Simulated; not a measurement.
# Zr3TiC4: what a guessed cell relaxes into

Aim: relax a trial structure of Zr3TiC4 and see where it ends.

Method: DFT PBE, scalar-relativistic, plane waves, PAW.

## (1) Starting point

It takes space group Pm-3m (No. 221, cubic). The conventional cell has a = 4.881 Å, b = 4.881 Å, c = 4.881 Å, α = 90.00°, β = 90.00°, γ = 90.00°. Zr (site symmetry 4/mmm) has 6 C at 2.44 Å as nearest neighbours. Around Ti (site symmetry m-3m) lie 6 C at 2.44 Å. Around C (site symmetry 4/mmm) lie 4 Zr at 2.44 Å and 2 Ti at 2.44 Å. C (site symmetry m-3m) is surrounded by 6 Zr at 2.44 Å.

Coordinates:

```
Zr Ti C
1.0
     4.88069    0.00000    0.00000
     0.00000    4.88069    0.00000
     0.00000    0.00000    4.88069
Zr Ti C
3 1 4
Direct
  0.00000 0.00000 0.50000
  0.50000 0.00000 0.00000
  0.00000 0.50000 0.00000
  0.50000 0.50000 0.50000
  0.50000 0.50000 0.00000
  0.00000 0.50000 0.50000
  0.50000 0.00000 0.50000
  0.00000 0.00000 0.00000
```

The start is an ordering of an alloy on its end members' structure types: elements ordered on the sites of the TiC type, Ti/Zr on Ti (Pm-3m, No. 221).

## (2) The guess as it stands, on a coarse mesh

Input file input.yaml:

```yaml
crystal:
  lattice:
    - [4.88068696, 0.0, 0.0]
    - [0.0, 4.88068696, 0.0]
    - [0.0, 0.0, 4.88068696]
  atoms:
    - { symbol: Zr, position: [0.0, 0.0, 0.5] }
    - { symbol: Zr, position: [0.5, 0.0, 0.0] }
    - { symbol: Zr, position: [0.0, 0.5, 0.0] }
    - { symbol: Ti, position: [0.5, 0.5, 0.5] }
    - { symbol: C, position: [0.5, 0.5, 0.0] }
    - { symbol: C, position: [0.0, 0.5, 0.5] }
    - { symbol: C, position: [0.5, 0.0, 0.5] }
    - { symbol: C, position: [0.0, 0.0, 0.0] }
basis:
  ecutwfc: 420
kpoints:
  mp_grid: { grid: [4, 4, 4] }
hamiltonian:
  xc: pbe
scf:
  occupations: { method: gaussian, width: 0.1 }
  lower_state_search: "off"
output:
  forces: true
  stress: true
  eigenvalues: true
```

Command:

```sh
> dft run input.yaml --threads 1 --pin off --max-ram 2560MiB --backend cpu --events-out ev --progress --plain --runs-dir out
```

The program printed, cut to the lines that bear on the results:

```text
[...]
SCF converged after 6 iterations
Free energy (F): -16059.779140 eV
[...]
E sigma→0 (E₀):  -16059.773864 eV
Entropy (-TS):   -0.010553 eV (-1.319 meV/atom)
Fermi energy:    12.094843 eV
[...]
--- Forces (eV/Å), atoms counted from 1 ---
  atom   1  Zr     0.00000000     0.00000000     0.00000000
  atom   2  Zr     0.00000000    -0.00000000    -0.00000000
  atom   3  Zr     0.00000000     0.00000000    -0.00000000
  atom   4  Ti     0.00000000     0.00000000     0.00000000
  atom   5  C      0.00000000    -0.00000000    -0.00000000
  atom   6  C      0.00000000    -0.00000000     0.00000000
  atom   7  C      0.00000000    -0.00000000     0.00000000
  atom   8  C     -0.00000000     0.00000000     0.00000000
[...]
--- Stress (GPa, compression-positive) ---
      -25.722241       0.000000       0.000000
        0.000000     -25.722241      -0.000000
        0.000000       0.000000     -25.722241
  P = ⅓ Tr σ = -25.7222 GPa (-257.222 kbar)
--- Band table (eV; the first three rows and the last of 10) ---
[...]
```

Wall time 2.3 s (1 thread of Arm Neoverse V2, shared host); peak memory 0.38 GiB.

From the probe: pressure -25.7 GPa, largest force 0.00 eV/Å, gap on this mesh none (metal). A guess like this is first relaxed loosely on the coarse mesh.

## (3) Rough relaxation on the coarse mesh

input.yaml: that of step 2 with these lines changed.

```diff
@@ -27 +27,6 @@
   eigenvalues: true
+relax:
+  adjacent_minimum: "off"
+  f_tol: 0.04
+  max_steps: 70
+  cell: { stress_tol: 0.4 }
```

Command:

```sh
> dft run input.yaml --threads 1 --pin off --max-ram 2560MiB --backend cpu --events-out ev --progress --plain --runs-dir out
```

The program printed:

```text
Warning: RAYON_NUM_THREADS=1 ignored (pool sized by the plan → 1); use --threads N
Engine: dft, aarch64-unknown-linux-gnu
Pseudopotentials: kind: paw
Pseudopotential: Zr, paw, valence charge 12, recommended cutoff 420 eV (normal), Zr.paw
Pseudopotential: Ti, paw, valence charge 12, recommended cutoff 420 eV (normal), Ti.paw
Pseudopotential: C, paw, valence charge 4, recommended cutoff 420 eV (normal), C.paw
Functional definition: PBE
  parameter kappa = 0.804
  parameter beta = 0.06672455060314922
  exchange = pbe_x(kappa = kappa, mu = beta*pi^2/3)
  correlation = pbe_c(beta = beta)
Crystal: 8 atoms, lattice volume = 116.263 Å³
Basis set: ecut = 420 eV, 2301 PW (Γ), exchange–correlation on 72×72×72 points (8 copies of the dense FFT grid, shifted against one another)
Bands: 40, of which v1, the nominal top of the filled ones, is band 32 counted from 1 (31 counted from 0)
Symmetry: 48 space group operations
Space group: Pm-3m (ITA 221), of the structure as read, at distance tolerance 4.9e-5 Å
k-points: 10 of 64
Non-local potential: Zr, projectors of the file, l = 0: 3, l = 1: 2, l = 2: 2, l = 3: 2
Non-local potential: Ti, projectors of the file, l = 0: 3, l = 1: 2, l = 2: 3, l = 3: 1
Non-local potential: C, projectors of the file, l = 0: 2, l = 1: 2, l = 2: 1
PAW form: soft (Blöchl's): semilocal exchange-correlation on the pseudo side does not see the compensation charge
PAW one-centre angular grid: Zr, 590 points (default); XC on 64 Gauss nodes
PAW one-centre angular grid: Ti, 590 points (default); XC on 64 Gauss nodes
PAW one-centre angular grid: C, 110 points (default); XC on 64 Gauss nodes
Initial density: superposition of atomic densities (neutral atoms: chi_scale 0, normalization atom), corrected by the library's trained network
Initial wavefunctions: pseudopotential atomic-orbital guess
Functional: x = pbe(κ = 0.804, μ = 0.2195149727645171), c = pbe(β = 0.06672455060314922)
SCF iter   1: F=—  HF=-16059.786050 eV  |F-HF|=—  |Δ(HF+E_count)|=         —  Δρ=4.70e-3  dr2=4.60e-2  ethr=1.77e-3  ⟨swp⟩=4.0  Hψ=1457  notcnv=0
preconditioner: auto → Resta (q_TF=auto, 2.470 Å⁻¹)  ε∞=11.4  [insulator: Δε(μ)=0.193 eV  Ē_g=6.038 eV  σ=0.100 eV  W_gap=0.73  n_scr=26 (ndim 8)  ℏωp=19.5 eV  f_vac=0.000  D(μ)=1.98/eV (n_scr^D=6)  ε∞_Penn≈11.4]
SCF iter   2: F=—  HF=-16059.780443 eV  |F-HF|=—  |Δ(HF+E_count)|=   5.61e-3  Δρ=2.14e-3  dr2=9.04e-3  ethr=7.19e-5  ⟨swp⟩=1.0  Hψ=480  notcnv=0
SCF iter   3: F=—  HF=-16059.779196 eV  |F-HF|=—  |Δ(HF+E_count)|=   1.25e-3  Δρ=3.08e-4  dr2=1.41e-4  ethr=1.41e-5  ⟨swp⟩=1.9  Hψ=414  notcnv=0
SCF iter   4: F=—  HF=-16059.779191 eV  |F-HF|=—  |Δ(HF+E_count)|=   4.94e-6  Δρ=7.56e-5  dr2=4.94e-6  ethr=2.20e-7  ⟨swp⟩=2.1  Hψ=676  notcnv=0
SCF iter   5: F=—  HF=-16059.779140 eV  |F-HF|=—  |Δ(HF+E_count)|=   5.08e-5  Δρ=1.80e-5  dr2=3.95e-7  ethr=7.71e-9  ⟨swp⟩=2.0  Hψ=558  notcnv=0
SCF iter   6: F=-16059.779140 eV  HF=-16059.779140 eV  |F-HF|=7.80e-9  |Δ(HF+E_count)|=   6.58e-8  Δρ=3.39e-6  dr2=1.69e-8  ethr=1.56e-10  ⟨swp⟩=7.9  Hψ=1557  notcnv=0
SCF 1 converged in 6 iterations: F = -16059.779140 eV  dr2 = 1.69e-8
relax step   1: F+E_penalty+E_count = -16059.77914004 eV  Δ(F+E_penalty+E_count) = +0.000e0 eV  max|allowed force component| = 4.142e-29 eV/Å  Δτ_max = 0.0000 Å  P = -25.722 GPa  Ω = 116.263 Å³  (6 SCF iters, dr2 threshold 1.00e-7 eV, accepted)
Crystal: 8 atoms, lattice volume = 100.075 Å³
Basis set: ecut = 420 eV, 1935 PW (Γ), exchange–correlation on 72×72×72 points (8 copies of the dense FFT grid, shifted against one another)
Initial density: handed on by an earlier stage of this run
Initial wavefunctions: those handed on with the density
iter 1 solved again at ethr=1.66e-3 eV; its pass at ethr=3.10e-3 eV (dr2=1.06e0 eV) is discarded
SCF iter   1: F=—  HF=-16061.534985 eV  |F-HF|=—  |Δ(HF+E_count)|=         —  Δρ=2.66e-2  dr2=1.09e0  ethr=1.66e-3  ⟨swp⟩=1.0  Hψ=1949  notcnv=0
preconditioner: auto → Resta (q_TF=auto, 2.532 Å⁻¹)  ε∞=4.2  [insulator: Δε(μ)=0.202 eV  Ē_g=14.744 eV  σ=0.100 eV  W_gap=0.72  n_scr=26 (ndim 8)  ℏωp=26.2 eV  f_vac=0.000  D(μ)=1.95/eV (n_scr^D=6)  ε∞_Penn≈4.2]
SCF iter   2: F=—  HF=-16061.367674 eV  |F-HF|=—  |Δ(HF+E_count)|=   1.67e-1  Δρ=8.54e-3  dr2=1.30e-1  ethr=1.66e-3  ⟨swp⟩=2.1  Hψ=529  notcnv=0
SCF iter   3: F=—  HF=-16061.345805 eV  |F-HF|=—  |Δ(HF+E_count)|=   2.19e-2  Δρ=1.18e-3  dr2=1.26e-3  ethr=2.03e-4  ⟨swp⟩=2.0  Hψ=552  notcnv=0
SCF iter   4: F=—  HF=-16061.345783 eV  |F-HF|=—  |Δ(HF+E_count)|=   2.16e-5  Δρ=4.13e-4  dr2=9.84e-5  ethr=1.97e-6  ⟨swp⟩=2.0  Hψ=572  notcnv=0
SCF iter   5: F=—  HF=-16061.345753 eV  |F-HF|=—  |Δ(HF+E_count)|=   3.06e-5  Δρ=6.49e-5  dr2=3.50e-6  ethr=1.54e-7  ⟨swp⟩=2.1  Hψ=689  notcnv=0
SCF iter   6: F=-16061.345753 eV  HF=-16061.345753 eV  |F-HF|=1.19e-8  |Δ(HF+E_count)|=   6.28e-7  Δρ=1.10e-5  dr2=9.53e-8  ethr=1.25e-9  ⟨swp⟩=7.6  Hψ=1742  notcnv=0
SCF 2 converged in 6 iterations: F = -16061.345753 eV  dr2 = 9.53e-8
relax step   2: F+E_penalty+E_count = -16061.34575340 eV  Δ(F+E_penalty+E_count) = -1.567e0 eV  max|allowed force component| = 2.260e-29 eV/Å  Δτ_max = 0.0000 Å  P = -1.638 GPa  Ω = 100.075 Å³  energy of the carried Pulay correction = +1.956e-2 eV  (6 SCF iters, dr2 threshold 8.00e-7 eV, accepted)
Crystal: 8 atoms, lattice volume = 99.138 Å³
iter 1 solved again at ethr=9.22e-6 eV; its pass at ethr=3.10e-3 eV (dr2=5.90e-3 eV) is discarded
SCF iter   1: F=—  HF=-16061.351447 eV  |F-HF|=—  |Δ(HF+E_count)|=         —  Δρ=1.85e-3  dr2=5.22e-3  ethr=9.22e-6  ⟨swp⟩=1.7  Hψ=1546  notcnv=0
preconditioner: auto → Kerker (q_TF=auto, 2.536 Å⁻¹)  [metal: Δε(μ)=0.069 eV  Ē_g=6.785 eV  σ=0.100 eV  W_gap=0.37  n_scr=26 (ndim 8)  ℏωp=21.1 eV  f_vac=0.000  D(μ)=3.11/eV (n_scr^D=26)]
SCF iter   2: F=—  HF=-16061.350736 eV  |F-HF|=—  |Δ(HF+E_count)|=   7.11e-4  Δρ=7.85e-4  dr2=1.07e-3  ethr=8.16e-6  ⟨swp⟩=1.7  Hψ=417  notcnv=0
SCF iter   3: F=—  HF=-16061.350552 eV  |F-HF|=—  |Δ(HF+E_count)|=   1.85e-4  Δρ=1.05e-4  dr2=2.05e-5  ethr=1.67e-6  ⟨swp⟩=2.0  Hψ=476  notcnv=0
SCF iter   4: F=—  HF=-16061.350492 eV  |F-HF|=—  |Δ(HF+E_count)|=   5.91e-5  Δρ=2.70e-5  dr2=6.41e-7  ethr=3.20e-8  ⟨swp⟩=2.0  Hψ=524  notcnv=0
iter 5 did not close the SCF: its close was put off for the readings that it lacked (scf_convergence_deferred on its scf_iter line)
SCF iter   5: F=-16061.350492 eV  HF=-16061.350492 eV  |F-HF|=6.62e-9  |Δ(HF+E_count)|=   5.67e-8  Δρ=5.98e-6  dr2=3.59e-8  ethr=1.00e-9  ⟨swp⟩=2.1  Hψ=511  notcnv=0
SCF iter   6: F=-16061.350492 eV  HF=-16061.350492 eV  |F-HF|=1.21e-9  |Δ(HF+E_count)|=  2.78e-10  Δρ=1.56e-6  dr2=2.77e-9  ethr=5.61e-11  ⟨swp⟩=2.0  Hψ=1241  notcnv=0
SCF 3 converged in 6 iterations: F = -16061.350492 eV  dr2 = 2.77e-9
relax step   3: F+E_penalty+E_count = -16061.35049241 eV  Δ(F+E_penalty+E_count) = -4.739e-3 eV  max|allowed force component| = 9.976e-30 eV/Å  Δτ_max = 0.0000 Å  P = +0.452 GPa  Ω = 99.138 Å³  energy of the carried Pulay correction = +2.078e-2 eV  (6 SCF iters, dr2 threshold 8.00e-7 eV, accepted)
Crystal: 8 atoms, lattice volume = 99.339 Å³
iter 1 solved again at ethr=4.26e-7 eV; its pass at ethr=3.10e-3 eV (dr2=2.73e-4 eV) is discarded
SCF iter   1: F=—  HF=-16061.350602 eV  |F-HF|=—  |Δ(HF+E_count)|=         —  Δρ=4.02e-4  dr2=2.47e-4  ethr=4.26e-7  ⟨swp⟩=1.8  Hψ=1475  notcnv=0
preconditioner: auto → Kerker (q_TF=auto, 2.536 Å⁻¹)  [metal: Δε(μ)=0.060 eV  Ē_g=6.759 eV  σ=0.100 eV  W_gap=0.32  n_scr=26 (ndim 8)  ℏωp=21.1 eV  f_vac=0.000  D(μ)=3.21/eV (n_scr^D=26)]
SCF iter   2: F=—  HF=-16061.350518 eV  |F-HF|=—  |Δ(HF+E_count)|=   8.37e-5  Δρ=1.71e-4  dr2=5.07e-5  ethr=3.85e-7  ⟨swp⟩=1.7  Hψ=416  notcnv=0
SCF iter   3: F=—  HF=-16061.350510 eV  |F-HF|=—  |Δ(HF+E_count)|=   8.61e-6  Δρ=2.28e-5  dr2=9.95e-7  ethr=7.92e-8  ⟨swp⟩=2.0  Hψ=470  notcnv=0
iter 4 did not close the SCF: its close was put off for the readings that it lacked (scf_convergence_deferred on its scf_iter line)
SCF iter   4: F=-16061.350509 eV  HF=-16061.350509 eV  |F-HF|=1.02e-8  |Δ(HF+E_count)|=   1.29e-7  Δρ=5.45e-6  dr2=2.61e-8  ethr=1.55e-9  ⟨swp⟩=2.0  Hψ=520  notcnv=0
iter 5 did not close the SCF: its close was put off for the readings that it lacked (scf_convergence_deferred on its scf_iter line)
SCF iter   5: F=-16061.350509 eV  HF=-16061.350509 eV  |F-HF|=2.44e-10  |Δ(HF+E_count)|=   2.43e-9  Δρ=1.17e-6  dr2=1.38e-9  ethr=4.07e-11  ⟨swp⟩=2.1  Hψ=549  notcnv=0
SCF iter   6: F=-16061.350509 eV  HF=-16061.350509 eV  |F-HF|=5.09e-11  |Δ(HF+E_count)|=  1.82e-11  Δρ=3.09e-7  dr2=1.11e-10  ethr=2.16e-12  ⟨swp⟩=1.1  Hψ=1140  notcnv=0
SCF 4 converged in 6 iterations: F = -16061.350509 eV  dr2 = 1.11e-10
relax step   4: F+E_penalty+E_count = -16061.35050946 eV  Δ(F+E_penalty+E_count) = -1.705e-5 eV  max|allowed force component| = 7.373e-29 eV/Å  Δτ_max = 0.0000 Å  P = -0.005 GPa  Ω = 99.339 Å³  energy of the carried Pulay correction = +2.052e-2 eV  (6 SCF iters, dr2 threshold 5.11e-7 eV, accepted)
Basis set: ecut = 420 eV, 1935 PW (Γ), exchange–correlation on 64×64×64 points (8 copies of the dense FFT grid, shifted against one another)
Initial wavefunctions: pseudopotential atomic-orbital guess (no wavefunctions were taken with the density)
iter 1 solved again at ethr=4.81e-8 eV; its pass at ethr=3.10e-3 eV (dr2=3.08e-5 eV) is discarded
SCF iter   1: F=—  HF=-16061.340006 eV  |F-HF|=—  |Δ(HF+E_count)|=         —  Δρ=3.69e-4  dr2=2.19e-5  ethr=4.81e-8  ⟨swp⟩=3.3  Hψ=2563  notcnv=0
preconditioner: auto → Kerker (q_TF=auto, 2.536 Å⁻¹)  [metal: Δε(μ)=0.061 eV  Ē_g=6.762 eV  σ=0.100 eV  W_gap=0.33  n_scr=26 (ndim 8)  ℏωp=21.1 eV  f_vac=0.000  D(μ)=3.19/eV (n_scr^D=26)]
SCF iter   2: F=—  HF=-16061.340131 eV  |F-HF|=—  |Δ(HF+E_count)|=   1.25e-4  Δρ=1.95e-4  dr2=4.79e-6  ethr=3.42e-8  ⟨swp⟩=2.0  Hψ=553  notcnv=0
SCF iter   3: F=—  HF=-16061.340142 eV  |F-HF|=—  |Δ(HF+E_count)|=   1.08e-5  Δρ=2.00e-5  dr2=1.03e-7  ethr=7.48e-9  ⟨swp⟩=2.0  Hψ=560  notcnv=0
iter 4 did not close the SCF: its close was put off for the readings that it lacked (scf_convergence_deferred on its scf_iter line)
SCF iter   4: F=-16061.340142 eV  HF=-16061.340142 eV  |F-HF|=6.55e-11  |Δ(HF+E_count)|=   1.31e-7  Δρ=9.69e-7  dr2=5.06e-10  ethr=1.62e-10  ⟨swp⟩=2.0  Hψ=559  notcnv=0
iter 5 did not close the SCF: its close was put off for the readings that it lacked (scf_convergence_deferred on its scf_iter line)
SCF iter   5: F=-16061.340142 eV  HF=-16061.340142 eV  |F-HF|=4.73e-11  |Δ(HF+E_count)|=  2.91e-10  Δρ=2.20e-7  dr2=8.04e-11  ethr=1.00e-12  ⟨swp⟩=2.1  Hψ=719  notcnv=0
SCF iter   6: F=-16061.340142 eV  HF=-16061.340142 eV  |F-HF|=3.64e-12  |Δ(HF+E_count)|=  1.09e-11  Δρ=5.90e-8  dr2=4.48e-12  ethr=1.00e-12  ⟨swp⟩=1.1  Hψ=852  notcnv=0
SCF 5 converged in 6 iterations: F = -16061.340142 eV  dr2 = 4.48e-12
relax step   5: F+E_penalty+E_count = -16061.34014208 eV  Δ(F+E_penalty+E_count) = +1.037e-2 eV  max|allowed force component| = 9.230e-29 eV/Å  Δτ_max = 0.0000 Å  P = -0.175 GPa  Ω = 99.339 Å³  stress off target by 1.75e-1 GPa  SCF on the basis re-selected at this cell (its energy is not comparable with the rows above)  (6 SCF iters)
basis re-selected at this cell: Δ(F+E_penalty+E_count) = +1.037e-2 eV, ΔP = -0.170 GPa vs the last step (what re-selecting the basis moved, of the pressure what is left beyond the Pulay correction that the steps carried, after the strain that the cell walked since its last selection, with what the two solves' SCF thresholds leave and, on support functions, any second-order correction that the steps lacked; it is no measure of the basis error at this ecutwfc). The dense FFT grid was sized anew with the basis: this SCF ran on 32×32×32 points, the steps before it on 36×36×36, so part of this shift can come from that change (see relax.cell in the input reference). This SCF's stress stands 1.75e-1 GPa from its target on what of the cell is left free (relax.cell.stress_tol is 4.00e-1 GPa) and its largest allowed force component is 9.23e-29 eV/Å (relax.f_tol is 4.00e-2 eV/Å): within both
SCF converged after 6 iterations
Free energy (F): -16061.340142 eV
Harris-Foulkes:  -16061.340142 eV  (|F-HF|=3.64e-12)
Internal energy: -16061.324207 eV  (E = F + TS)
E sigma→0 (E₀):  -16061.332175 eV
Entropy (-TS):   -0.015935 eV (-1.992 meV/atom)
Fermi energy:    14.552958 eV
--- Per-component energies (eV) ---
  E_band       = -270.089264
  E_kinetic    = 1627.775367
  E_local      = -2610.044592  (includes V_loc(G=0)·N_el)
  E_nonlocal   = 345.544991
  E_hartree    = 869.479531
  E_xc         = -781.091596
  E_vxc        = -941.566627  (∫ρ·V_xc dr)
  E_paw        = -10300.814811  (= ΣΔE_a)
  E_vpaw       = -430.757646  (= ΣTr[D̂ρ^β])
  E_aug_tail   = 0.000203  (compensation charges beyond the density's cutoff)
  E_ewald      = -5212.173299
  E_smearing   = -0.015935  (= −TS)
  E_closure    = 0.000000  (closes the sum)
  Σ components = -16061.340142   (vs F -16061.340142, Δ=0.00e0)
--- Forces (eV/Å), atoms counted from 1 ---
  atom   1  Zr     0.00000000    -0.00000000    -0.00000000
  atom   2  Zr    -0.00000000     0.00000000     0.00000000
  atom   3  Zr    -0.00000000     0.00000000    -0.00000000
  atom   4  Ti    -0.00000000     0.00000000     0.00000000
  atom   5  C      0.00000000     0.00000000     0.00000000
  atom   6  C      0.00000000    -0.00000000     0.00000000
  atom   7  C     -0.00000000     0.00000000    -0.00000000
  atom   8  C     -0.00000000     0.00000000    -0.00000000
  max |Σ_I F_I| component: 1.03e-28 eV/Å
--- Stress (GPa, compression-positive) ---
       -0.174971       0.000000       0.000000
        0.000000      -0.174971      -0.000000
        0.000000      -0.000000      -0.174971
  P = ⅓ Tr σ = -0.1750 GPa (-1.750 kbar)
--- Band table (eV; the first three rows and the last of 10) ---
  k-point 0: bands = ["-42.4102", "-33.3104", "-33.1871", "-33.1871", "-18.6428", "-18.6428", "-18.6428", "-11.7237", "-11.7237", "-11.7237", "-11.3535", "-11.3535", "-11.3535", "-11.1205", "-11.1205", "-11.1205", "3.1332", "4.2972", "4.5917", "4.5917", "12.2274", "12.2274", "12.2274", "12.9414", "12.9414", "12.9414", "14.5114", "14.5114", "14.5114", "14.8430", "14.8430", "14.8430", "15.5076", "15.5076", "15.5076", "15.6754", "15.6754", "15.6754", "16.5374", "16.5374"]
  k-point 1: bands = ["-42.4101", "-33.2948", "-33.2029", "-33.1870", "-18.6431", "-18.6423", "-18.6423", "-11.6771", "-11.6771", "-11.6544", "-11.3712", "-11.3712", "-11.3671", "-11.2275", "-11.1537", "-11.1537", "3.5680", "4.5825", "4.6953", "4.9466", "11.5418", "12.0055", "12.0055", "12.6049", "12.6049", "13.0423", "13.1863", "13.2224", "13.2332", "14.4483", "14.4483", "14.5729", "14.5729", "15.0172", "15.7844", "15.7844", "16.6442", "17.0722", "17.0722", "18.0457"]
  k-point 2: bands = ["-42.4101", "-33.2696", "-33.2283", "-33.1868", "-18.6434", "-18.6417", "-18.6417", "-11.6143", "-11.6143", "-11.4910", "-11.4282", "-11.4055", "-11.4055", "-11.3806", "-11.1865", "-11.1865", "4.3010", "4.4860", "4.9908", "5.3718", "11.2494", "11.3937", "11.7951", "11.7951", "11.9769", "12.0095", "12.4431", "12.4431", "13.9987", "14.0634", "14.2191", "14.2191", "14.2764", "14.2764", "16.7345", "17.0153", "17.0153", "18.1045", "18.1045", "18.3694"]
  k-point 9: bands = ["-42.4100", "-33.2277", "-33.2277", "-33.2277", "-18.6467", "-18.6467", "-18.6467", "-12.0115", "-11.7204", "-11.7204", "-11.7204", "-11.1149", "-11.1149", "-11.1149", "-11.1062", "-11.1062", "6.1992", "6.1992", "6.1992", "6.5014", "8.8943", "9.3772", "9.3772", "9.3772", "11.5711", "11.5711", "11.5711", "11.6520", "11.6520", "11.6520", "12.0566", "12.0566", "17.1302", "17.1302", "17.1302", "18.8752", "18.8752", "19.3554", "19.3554", "19.3554"]
--- Relaxed structure (4 steps of the walk, 4 accepted, 1 SCFs on fresh bases) ---
  F+E_penalty+E_count = -16061.34014208 eV   max|allowed force component| = 9.230e-29 eV/Å   (the final SCF, on the basis selected at the relaxed cell)
  cell:  # Å, volume = 99.3390 Å³
    - [4.631339408423073, 2.3751666088773587e-33, -3.8518598887744713e-34]
    - [2.1183759496257278e-33, 4.631339408423073, 1.6049416203226965e-35]
    - [-3.8518598887744713e-34, 0.0, 4.631339408423073]
  atoms:
    - { symbol: Zr, position: [1.6236237470860846e-35, -4.727005845946579e-36, 0.49999999999999994] }
    - { symbol: Zr, position: [0.49999999999999994, -3.082829899566387e-36, 1.0276099665081041e-36] }
    - { symbol: Zr, position: [2.610129314934767e-35, 0.49999999999999994, 1.0276099665081061e-36] }
    - { symbol: Ti, position: [0.49999999999999994, 0.49999999999999994, 0.49999999999999994] }
    - { symbol: C, position: [0.49999999999999994, 0.49999999999999994, -2.2607419263174644e-36] }
    - { symbol: C, position: [-2.1579809296697555e-35, 0.49999999999999994, 0.49999999999999994] }
    - { symbol: C, position: [0.49999999999999994, -4.7270058459451335e-36, 0.49999999999999994] }
    - { symbol: C, position: [-2.651233713596873e-35, -6.165659799404142e-37, -6.165659799084159e-37] }
```

Run time: 12 s. Hardware: 1 thread of Arm Neoverse V2, shared host; peak memory 0.4 GiB.

The steps of the relaxation:

```
step  energy from step 1 (eV/cell)  largest force component (eV/Å)  pressure (GPa)  volume (Å³)
   1                        0.0000                          0.0000          -25.72       116.26
   2                       -1.5666                          0.0000           -1.64       100.08
   3                       -1.5714                          0.0000            0.45        99.14
   4                       -1.5714                          0.0000            0.00        99.34
   5                       -1.5610                          0.0000           -0.17        99.34
```

Step 1 is the start. Step 5 repeats the geometry before it on a plane-wave basis chosen anew for that cell, so its energy need not be comparable with the rows above.

|  | before | after | change |
| --- | --- | --- | --- |
| a (Å) | 4.881 | 4.631 | -5.1 % |
| b (Å) | 4.881 | 4.631 | -5.1 % |
| c (Å) | 4.881 | 4.631 | -5.1 % |
| volume (Å³/atom) | 14.53 | 12.42 | -14.6 % |
| shortest distance (Å) | 2.440 | 2.316 | -5.1 % |
| space group (0.01 Å) | Pm-3m | Pm-3m | same |

The run keeps the 48 symmetry operations of the start, so it could not have lowered the symmetry.

(Part 1 of 2 ends here.)
